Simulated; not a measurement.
# B2F (element-swapped structure): how the settings move a single-point run

How sensitive is a single-point run of B2F (element-swapped structure) to its settings? A reference run comes first, then four runs with altered input.

Method: reference: DFT r2SCAN, plane waves, PAW, scalar-relativistic, no spin polarisation.

**1. Starting point**

Symmetry: P1, No. 1, triclinic system. The conventional cell has a = 2.805 Å, b = 2.819 Å, c = 3.508 Å, α = 90.15°, β = 90.41°, γ = 119.50°. Around B (site symmetry 1) lie 3 B at 1.55 to 1.70 Å. F (site symmetry 1) is surrounded by 12 B at 2.18 to 2.54 Å.

Coordinates:

```cif
data_structure
_symmetry_space_group_name_H-M 'P1'
_symmetry_Int_Tables_number 1
_cell_length_a 2.8050
_cell_length_b 2.8188
_cell_length_c 3.5084
_cell_angle_alpha 90.152
_cell_angle_beta 90.408
_cell_angle_gamma 119.495
_cell_volume 24.14
loop_
_atom_site_label
_atom_site_type_symbol
_atom_site_symmetry_multiplicity
_atom_site_Wyckoff_symbol
_atom_site_fract_x
_atom_site_fract_y
_atom_site_fract_z
_atom_site_occupancy
B1 B 1 a 0.31873 0.65233 0.49234 1
B2 B 1 a 0.64811 0.34515 0.47282 1
F1 F 1 a 0.05769 0.04405 0.00286 1
```

**2. The reference run**

Input file input.yaml:

```yaml
crystal:
  lattice:
    - [1.4097707, 2.45765725, -0.01362147]
    - [-1.39519242, 2.44924125, -0.00367655]
    - [-0.01249114, -0.0125427, 3.50835376]
  atoms:
    - { symbol: B, position: [0.318731, 0.333596, 0.492337] }
    - { symbol: B, position: [0.64811, 0.697036, 0.472819] }
    - { symbol: F, position: [0.05769, 0.986356, 0.002857] }
kpoints:
  mp_grid: { grid: [7, 7, 5], shift: [0.0, 0.0, 0.5] }
magnetization:
  spin_polarized: false
scf:
  occupations: { method: fermi_dirac }
hamiltonian:
  pseudopotentials: { kind: paw }
  xc: r2scan
basis:
  ecutwfc: 500
output:
  forces: true
  stress: true
  eigenvalues: true
```

Launch:

```console
> dft run input.yaml --threads 1 --pin off --max-ram 2560MiB --backend cpu --events-out ev --progress --plain --runs-dir out
```

The program printed, shortened:

```text
Warning: RAYON_NUM_THREADS=1 ignored (pool sized by the plan → 1); use --threads N
[...]
Pseudopotentials: kind: paw
Pseudopotential: B, paw, valence charge 3, recommended cutoff 500 eV (meta_gga), B.paw
Pseudopotential: F, paw, valence charge 7, recommended cutoff 500 eV (meta_gga), F.paw
Functional definition: r2SCAN
[...]
Crystal: 3 atoms, lattice volume = 24.143 Å³
Basis set: ecut = 500 eV, 609 PW (Γ), exchange–correlation on 96×96×108 points (64 copies of the dense FFT grid, shifted against one another)
Bands: 11, of which v1, the nominal top of the filled ones, is band 7 counted from 1 (6 counted from 0)
Symmetry: 1 space group operations
Space group: P1 (ITA 1), of the structure as read, at distance tolerance 2.9e-5 Å
k-points: 123 of 245 (time reversal used)
[...]
SCF iter   1: F=—  HF=-1118.450816 eV  |F-HF|=—  |Δ(HF+E_count)|=         —  Δρ=2.19e-2  dr2=1.48e-1  dr2_τ=1.86e-1  ethr=1.77e-3  ⟨swp⟩=5.1  Hψ=7679  notcnv=0
[...]
SCF iter   6: F=-1118.476074 eV  HF=-1118.476074 eV  |F-HF|=7.11e-9  |Δ(HF+E_count)|=   7.48e-7  Δρ=1.35e-5  dr2=1.67e-8  dr2_τ=2.91e-9  ethr=7.69e-10  ⟨swp⟩=4.3  Hψ=7565  notcnv=0
[...]
SCF converged after 6 iterations
Free energy (F): -1118.476074 eV
[...]
E sigma→0 (E₀):  -1118.459657 eV
Entropy (-TS):   -0.032834 eV (-10.945 meV/atom)
Fermi energy:    5.833246 eV
[...]
--- Forces (eV/Å), atoms counted from 1 ---
  atom   1  B     -1.60590467     1.00969703     0.35565883
  atom   2  B      1.24285562    -1.28729471    -0.02725220
  atom   3  F      0.36303153     0.27756055    -0.32828777
[...]
--- Stress (GPa, compression-positive) ---
       46.586522     -11.957681      -2.730150
      -11.957681      16.643140      -0.591172
       -2.730104      -0.591199      28.870101
  P = ⅓ Tr σ = 30.6999 GPa (306.999 kbar)
--- Band table (eV; the first three rows and the last of 123) ---
  k-point 0: bands = ["-18.2590", "-4.8506", "0.1967", "2.8145", "2.9092", "7.0467", "8.5241", "8.6635", "15.7804", "17.3310", "18.1476"]
[...]
```

Wall time 3.8 s (1 thread of Intel Xeon 6975P-C (Granite Rapids), shared host); peak memory 0.44 GiB.

**3. Changing settings: mp_grid.grid [2, 2, 2]**

Changes to input.yaml since step 2:

```diff
@@ -10,3 +10,3 @@
 kpoints:
-  mp_grid: { grid: [7, 7, 5], shift: [0.0, 0.0, 0.5] }
+  mp_grid: { grid: [2, 2, 2], shift: [0.0, 0.0, 0.5] }
 magnetization:
```

Launch:

```console
> dft run input.yaml --threads 1 --pin off --max-ram 2560MiB --backend cpu --events-out ev --progress --plain --runs-dir out
```

The program printed, shortened:

```text
Warning: RAYON_NUM_THREADS=1 ignored (pool sized by the plan → 1); use --threads N
[...]
[... 4 set-up lines as earlier in the session ...]
[...]
Crystal: 3 atoms, lattice volume = 24.143 Å³
Basis set: ecut = 500 eV, 609 PW (Γ), exchange–correlation on 96×96×108 points (64 copies of the dense FFT grid, shifted against one another)
Bands: 11, of which v1, the nominal top of the filled ones, is band 7 counted from 1 (6 counted from 0)
[... 2 set-up lines as earlier in the session ...]
k-points: 4 of 8 (time reversal used)
[...]
SCF iter   1: F=—  HF=-1118.696373 eV  |F-HF|=—  |Δ(HF+E_count)|=         —  Δρ=3.02e-2  dr2=2.41e-1  dr2_τ=2.07e-1  ethr=1.77e-3  ⟨swp⟩=5.2  Hψ=275  notcnv=0
[...]
SCF iter   7: F=-1118.686165 eV  HF=-1118.686165 eV  |F-HF|=2.37e-8  |Δ(HF+E_count)|=   2.06e-7  Δρ=1.79e-5  dr2=5.16e-8  dr2_τ=2.18e-9  ethr=7.69e-10  ⟨swp⟩=3.5  Hψ=198  notcnv=0
[...]
SCF converged after 7 iterations
Free energy (F): -1118.686165 eV
[...]
E sigma→0 (E₀):  -1118.685363 eV
Entropy (-TS):   -0.001604 eV (-0.535 meV/atom)
Fermi energy:    6.300754 eV
[...]
--- Forces (eV/Å), atoms counted from 1 ---
  atom   1  B     -2.30391658     2.35689038     0.37514249
  atom   2  B      1.92458284    -2.73087892     0.17955103
  atom   3  F      0.37932724     0.37398443    -0.55479659
[...]
--- Stress (GPa, compression-positive) ---
       39.734770      -9.542981      -3.477976
       -9.542978      14.681171      -0.601950
       -3.477974      -0.601981      26.692387
  P = ⅓ Tr σ = 27.0361 GPa (270.361 kbar)
--- Band table (eV) ---
  k-point 0: bands = ["-17.9591", "-5.6318", "1.6020", "3.1245", "3.2249", "6.9137", "7.4692", "8.5004", "15.5165", "17.6432", "19.2684"]
[...]
```

It took 1.2 s on 1 thread of Intel Xeon 6975P-C (Granite Rapids), shared host; peak memory 0.34 GiB.

Changing the k-point mesh moves the energy by -70.0 meV/atom, and the pressure goes from 30.7 to 27.0 GPa and the largest force goes from 1.93 to 3.35 eV/Å. The energy is not variational in the mesh, so the sign tells nothing. Cost: 7 SCF cycles against 6, 1.2 s against 3.8 s. These settings are too coarse to quote as the system's properties.

**4. Variant: mp_grid.grid [5, 5, 3]**

Changes to input.yaml since step 2:

```diff
@@ -10,3 +10,3 @@
 kpoints:
-  mp_grid: { grid: [7, 7, 5], shift: [0.0, 0.0, 0.5] }
+  mp_grid: { grid: [5, 5, 3], shift: [0.0, 0.0, 0.5] }
 magnetization:
@@ -24 +24,5 @@
   eigenvalues: true
+  write_density: true
+  write_potential: true
+  elf: true
+  volumetric_format: npy
```

Launch:

```console
> dft run input.yaml --threads 1 --pin off --max-ram 2560MiB --backend cpu --events-out ev --progress --plain --runs-dir out
```

The program printed, shortened:

```text
Warning: RAYON_NUM_THREADS=1 ignored (pool sized by the plan → 1); use --threads N
[...]
[... 4 set-up lines as earlier in the session ...]
[...]
Crystal: 3 atoms, lattice volume = 24.143 Å³
Basis set: ecut = 500 eV, 609 PW (Γ), exchange–correlation on 96×96×108 points (64 copies of the dense FFT grid, shifted against one another)
Bands: 11, of which v1, the nominal top of the filled ones, is band 7 counted from 1 (6 counted from 0)
[... 2 set-up lines as earlier in the session ...]
k-points: 38 of 75 (time reversal used)
[...]
SCF iter   1: F=—  HF=-1118.450360 eV  |F-HF|=—  |Δ(HF+E_count)|=         —  Δρ=1.98e-2  dr2=1.13e-1  dr2_τ=1.87e-1  ethr=1.77e-3  ⟨swp⟩=5.2  Hψ=2408  notcnv=0
[...]
SCF iter   7: F=-1118.485111 eV  HF=-1118.485111 eV  |F-HF|=1.76e-9  |Δ(HF+E_count)|=   1.41e-8  Δρ=5.74e-6  dr2=5.64e-9  dr2_τ=6.57e-10  ethr=7.69e-10  ⟨swp⟩=9.0  Hψ=2790  notcnv=0
[...]
SCF converged after 7 iterations
Free energy (F): -1118.485111 eV
[...]
E sigma→0 (E₀):  -1118.462605 eV
Entropy (-TS):   -0.045012 eV (-15.004 meV/atom)
Fermi energy:    5.751695 eV
[...]
--- Forces (eV/Å), atoms counted from 1 ---
  atom   1  B     -1.27334881     0.41473501     0.35067558
  atom   2  B      0.93426605    -0.65725333    -0.02592982
  atom   3  F      0.33907947     0.24250822    -0.32495885
[...]
--- Stress (GPa, compression-positive) ---
       49.229358     -12.712688      -2.484059
      -12.712689      16.639158      -0.820889
       -2.484013      -0.820925      27.119344
  P = ⅓ Tr σ = 30.9960 GPa (309.960 kbar)
--- Band table (eV; the first three rows and the last of 38) ---
  k-point 0: bands = ["-18.3033", "-5.1386", "0.6640", "2.7691", "2.8559", "7.1020", "8.1623", "8.5720", "15.8100", "17.6099", "18.3602"]
[...]
```

It took 2.3 s on 1 thread of Intel Xeon 6975P-C (Granite Rapids), shared host; peak memory 0.38 GiB.

Changing the k-point mesh moves the energy by -3.0 meV/atom, and the largest force goes from 1.93 to 1.38 eV/Å. Sampling errors of the energy have no fixed sign. These settings are too coarse to quote as the system's properties.

**5. Variant: mp_grid.grid [2, 2, 2], xc pbe**

Changes to input.yaml since step 2:

```diff
@@ -10,3 +10,3 @@
 kpoints:
-  mp_grid: { grid: [7, 7, 5], shift: [0.0, 0.0, 0.5] }
+  mp_grid: { grid: [2, 2, 2], shift: [0.0, 0.0, 0.5] }
 magnetization:
@@ -17,3 +17,3 @@
   pseudopotentials: { kind: paw }
-  xc: r2scan
+  xc: pbe
 basis:
@@ -24 +24,5 @@
   eigenvalues: true
+  write_density: true
+  write_potential: true
+  elf: true
+  volumetric_format: npy
```

Launch:

```console
> dft run input.yaml --threads 1 --pin off --max-ram 2560MiB --backend cpu --events-out ev --progress --plain --runs-dir out
```

The program printed, shortened:

```text
Warning: RAYON_NUM_THREADS=1 ignored (pool sized by the plan → 1); use --threads N
[...]
[... 1 set-up line as earlier in the session ...]
Pseudopotential: B, paw, valence charge 3, recommended cutoff 420 eV (normal), B.paw
Pseudopotential: F, paw, valence charge 7, recommended cutoff 420 eV (normal), F.paw
Functional definition: PBE
[...]
Crystal: 3 atoms, lattice volume = 24.143 Å³
Basis set: ecut = 500 eV, 609 PW (Γ), exchange–correlation on 48×48×54 points (8 copies of the dense FFT grid, shifted against one another)
Bands: 11, of which v1, the nominal top of the filled ones, is band 7 counted from 1 (6 counted from 0)
[... 2 set-up lines as earlier in the session ...]
k-points: 4 of 8 (time reversal used)
[...]
SCF iter   1: F=—  HF=-1116.035234 eV  |F-HF|=—  |Δ(HF+E_count)|=         —  Δρ=2.11e-2  dr2=9.63e-2  ethr=1.77e-3  ⟨swp⟩=5.0  Hψ=234  notcnv=0
[...]
SCF iter   6: F=-1116.003525 eV  HF=-1116.003525 eV  |F-HF|=3.66e-9  |Δ(HF+E_count)|=   2.24e-7  Δρ=9.21e-6  dr2=7.84e-9  ethr=7.69e-10  ⟨swp⟩=8.8  Hψ=292  notcnv=0
[...]
SCF converged after 6 iterations
Free energy (F): -1116.003525 eV
[...]
E sigma→0 (E₀):  -1116.002312 eV
Entropy (-TS):   -0.002425 eV (-0.808 meV/atom)
Fermi energy:    6.493468 eV
[...]
--- Forces (eV/Å), atoms counted from 1 ---
  atom   1  B     -2.24584381     2.27771067     0.36459793
  atom   2  B      1.86527569    -2.64820588     0.16170678
  atom   3  F      0.38058321     0.37052614    -0.52626195
[...]
--- Stress (GPa, compression-positive) ---
       41.181900      -9.313688      -3.372535
       -9.313692      16.610433      -0.574540
       -3.372538      -0.574539      25.564714
  P = ⅓ Tr σ = 27.7857 GPa (277.857 kbar)
--- Band table (eV) ---
  k-point 0: bands = ["-16.4539", "-4.8495", "1.8610", "3.5140", "3.6219", "7.0637", "7.3790", "8.5674", "15.2496", "17.2922", "18.5363"]
[...]
```

Run time: 0.34 s. Hardware: 1 thread of Intel Xeon 6975P-C (Granite Rapids), shared host; peak memory 0.29 GiB.

Total energies don't compare across a change of functional; the pressure goes from 30.7 to 27.8 GPa and the largest force goes from 1.93 to 3.24 eV/Å. The k-point mesh changed too.

**6. Changing settings: xc pbesol, accuracy low, spin_polarized left out**

Changes to input.yaml since step 2:

```diff
@@ -11,4 +11,2 @@
   mp_grid: { grid: [7, 7, 5], shift: [0.0, 0.0, 0.5] }
-magnetization:
-  spin_polarized: false
 scf:
@@ -17,3 +15,3 @@
   pseudopotentials: { kind: paw }
-  xc: r2scan
+  xc: pbesol
 basis:
@@ -24 +22,2 @@
   eigenvalues: true
+accuracy: low
```

Launch:

```console
> dft run input.yaml --threads 1 --pin off --max-ram 2560MiB --backend cpu --events-out ev --progress --plain --runs-dir out
```

The program printed, shortened:

```text
Warning: RAYON_NUM_THREADS=1 ignored (pool sized by the plan → 1); use --threads N
[...]
[... 3 set-up lines as earlier in the session ...]
Functional definition: PBEsol
[...]
Crystal: 3 atoms, lattice volume = 24.143 Å³
Basis set: ecut = 500 eV, 609 PW (Γ), exchange–correlation on 48×48×54 points (8 copies of the dense FFT grid, shifted against one another)
Bands: 11, of which v1, the nominal top of the filled ones, is band 7 counted from 1 (6 counted from 0)
[... 2 set-up lines as earlier in the session ...]
k-points: 123 of 245 (time reversal used)
[...]
SCF iter   1: F=—  HF=-1101.394098 eV  |F-HF|=—  |Δ(HF+E_count)|=         —  Δρ=1.90e-2  dr2=7.08e-2  ethr=1.77e-3  ⟨swp⟩=5.0  Hψ=7223  notcnv=0
[...]
SCF iter   6: F=-1101.371455 eV  HF=-1101.371455 eV  |F-HF|=1.13e-8  |Δ(HF+E_count)|=   2.11e-6  Δρ=1.84e-5  dr2=6.49e-8  ethr=7.69e-10  ⟨swp⟩=4.0  Hψ=7248  notcnv=0
[...]
SCF converged after 6 iterations
Free energy (F): -1101.371455 eV
[...]
E sigma→0 (E₀):  -1101.352875 eV
Entropy (-TS):   -0.037161 eV (-12.387 meV/atom)
Fermi energy:    5.970608 eV
[...]
--- Forces (eV/Å), atoms counted from 1 ---
  atom   1  B     -1.64675922     1.11876650     0.38124938
  atom   2  B      1.27826929    -1.39530595    -0.11450399
  atom   3  F      0.36849035     0.27657630    -0.26768798
[...]
--- Stress (GPa, compression-positive) ---
       43.457350     -11.293886      -2.618487
      -11.293890      15.180765      -0.477994
       -2.618489      -0.477999      21.980055
  P = ⅓ Tr σ = 26.8727 GPa (268.727 kbar)
--- Band table (eV; the first three rows and the last of 123) ---
  k-point 0: bands = ["-16.7351", "-4.1128", "0.3528", "3.1138", "3.2141", "7.1916", "8.3819", "8.5436", "15.3257", "16.6058", "17.6319"]
[...]
```

It took 1.9 s on 1 thread of Intel Xeon 6975P-C (Granite Rapids), shared host; peak memory 0.36 GiB.

After a change of functional the difference of the totals has no physical meaning; the pressure goes from 30.7 to 26.9 GPa and the largest force goes from 1.93 to 2.03 eV/Å. Cost: 1.9 s against 3.8 s.

**7. All runs together**

```tsv
run	ending	energy change	pressure (GPa)	gap (eV)	force (eV/Å)	cycles	time
reference	converged	0	30.7	0.00	1.93	6	3.8 s
1: mp_grid.grid [2, 2, 2]	converged	-70.0 meV/atom	27.0	0.00	3.35	7	1.2 s
2: mp_grid.grid [5, 5, 3]	converged	-3.0 meV/atom	31.0	0.00	1.38	7	2.3 s
3: mp_grid.grid [2, 2, 2], xc pbe	converged	not comparable	27.8	0.00	3.24	6	0.34 s
4: xc pbesol, accuracy low, spin_polarized left out	converged	not comparable	26.9	0.00	2.03	6	1.9 s
```

Times don't compare one to one where runs were asked for different outputs or read a saved state (see the inputs); cycles may leave out searches for a lower state.

Residual by cycle in the longest SCF loop of each run; runs are numbered as in the table. The quantity is the density residual dr2, in eV.

```tsv
cycle	reference	run 1	run 2	run 3	run 4
1	0.148	0.241	0.113	0.0963	0.0708
2	0.02	0.078	0.0197	0.0202	0.0249
3	0.00117	0.00535	0.0012	4.4e-4	0.00131
4	5.3e-5	1.7e-4	7.3e-5	2.1e-5	6.0e-5
5	8.3e-6	8.9e-6	1.5e-5	3.4e-7	6.9e-6
6	1.7e-8	2.1e-6	8.6e-7	7.8e-9	6.5e-8
7	-	5.2e-8	5.6e-9	-	-
```

What this shows: Of the converged runs whose energies compare with the reference's, «mp_grid.grid [2, 2, 2]» moves the energy most (-70.0 meV/atom) and «mp_grid.grid [5, 5, 3]» least (-3.0 meV/atom). The cell is not at rest: the sound run finds 31 GPa, so these are no properties of the crystal at its own volume. 

The reference has limits of its own: it is run without spin, though an odd electron count or open d shells could carry moments; its mesh is coarse for a cell with so small a gap or none; the structure is made up and not relaxed.
